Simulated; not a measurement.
# Ba2Fe4SeS5: levels at named points, part 4 of 4

Aim: the gap, band edges and levels at named points of Ba2Fe4SeS5.

DFT PBEsol, scalar-relativistic, plane waves, PAW.

### 5 Levels with PBEsol

input.yaml

```yaml
crystal:
  lattice:
    - [4.2878206437, -5.1784057238, 0.0]
    - [4.3698996667, 5.2422548299, 0.0]
    - [0.0, 0.0, 5.1123148887]
  atoms:
    - { symbol: Ba, position: [0.3232006896, 0.6827808893, 0.25] }
    - { symbol: Ba, position: [0.6722393427, 0.3040836879, 0.75] }
    - { symbol: Fe, position: [0.8545804371, 0.8629721667, -0.0019321126] }
    - { symbol: Fe, position: [0.147546761, 0.1473212563, 0.5008420747] }
    - { symbol: Fe, position: [0.147546761, 0.1473212563, -0.0008420747] }
    - { symbol: Fe, position: [0.8545804371, 0.8629721667, 0.5019321126] }
    - { symbol: Se, position: [0.8156209931, 0.5855308466, 0.25] }
    - { symbol: S, position: [0.1844020145, 0.4019990336, 0.75] }
    - { symbol: S, position: [0.5956447872, 0.8250174275, 0.75] }
    - { symbol: S, position: [0.403046054, 0.1745093559, 0.25] }
    - { symbol: S, position: [0.8883887082, 0.1147336876, 0.25] }
    - { symbol: S, position: [0.1132030148, 0.8907582255, 0.75] }
basis:
  ecutwfc: 420
kpoints:
  mp_grid: { grid: [6, 6, 8] }
  band_path: { path: [[0.0, 0.0, 0.0], [0.0, 0.0, 0.375]], npoints: 1 }
hamiltonian:
  xc: pbesol
scf:
  occupations: { method: gaussian, width: 0.1 }
  n_extra_bands: 9
output:
  forces: true
  stress: true
  eigenvalues: true
  write_density: true
  write_potential: true
  elf: true
  volumetric_format: npy
```

On the command line:

```sh
> dft run input.yaml --threads 4 --pin off --max-ram 10240MiB --backend cpu --events-out ev --progress --plain --runs-dir out
```

Output (excerpt; [...] marks lines left out):

```text
Warning: RAYON_NUM_THREADS=4 ignored (pool sized by the plan → 4); use --threads N
scf.n_extra_bands = 9 over 65 filled bands (N_el = 130.0): the run solves 74 bands
[...]
Pseudopotentials: kind: paw
Pseudopotential: Ba, paw, valence charge 10, recommended cutoff 420 eV (normal), Ba.paw
Pseudopotential: Fe, paw, valence charge 16, recommended cutoff 420 eV (normal), Fe.paw
Pseudopotential: Se, paw, valence charge 16, recommended cutoff 420 eV (normal), Se.paw
[...]
  atom   5  Fe     0.00085327    -0.00305735    -0.00073114
  atom   6  Fe     0.00020187     0.00033716    -0.00182363
  atom   7  Se     0.00065240     0.00055700     0.00000000
  atom   8  S      0.00231322     0.00269862     0.00000000
[...]
--- Stress (GPa, compression-positive) ---
        0.000909       0.002621       0.000000
        0.002622       0.002520       0.000000
        0.000000       0.000000       0.002448
  P = ⅓ Tr σ = 0.0020 GPa (0.020 kbar)
--- Band table (eV; the first three rows and the last of 100) ---
[...]
```

Run time: 89 s. Hardware: 4 threads of Arm Neoverse V1, shared host; peak memory 1.5 GiB.

Levels at named points, in eV from the top of the last band filled by count:

```
point  band 63  band 64  band 65  band 66  band 67  band 68
    Γ    -0.90    -0.70    -0.60    -0.43     0.34     0.35
 top*    -1.10    -0.50     0.00     0.40     0.43     0.62
```

* Points where the relaxation's level has its edges, typed into the path; another level's edges can lie beside them.

### 6 All levels side by side

```
 level  k mesh  gap (eV)  least direct gap (eV)              top at  bottom at  CPU time (s)
PBEsol   6×6×8      0.00                   0.03  (0.00, 0.00, 0.38)          Γ           350
```

Gaps are by band count over the mesh and the named points; a gap of 0 means that the bands overlap or touch.

### 7 Summary of results

The summary covers parts 1 to 4. Changes of volume or cell count from the first structure of part 1.

| quantity | value |
| --- | --- |
| relaxed cell | a = 6.723 Å, b = 5.112 Å, c = 6.825 Å, α = 90.00°, β = 100.56°, γ = 90.00° |
| space group (0.01 Å) | Pm (No. 6) |
| volume | 19.22 Å³/atom |
| formation energy (elements from runs with the same settings, not shown) | -1.06 eV/atom |
| gap, PBEsol | 0.00 eV |

The relaxed volume is 13.6 % smaller than at the start. At PBEsol the bands touch or overlap. The final runs have no spin polarisation, so no magnetic state was tried and one may lie lower.
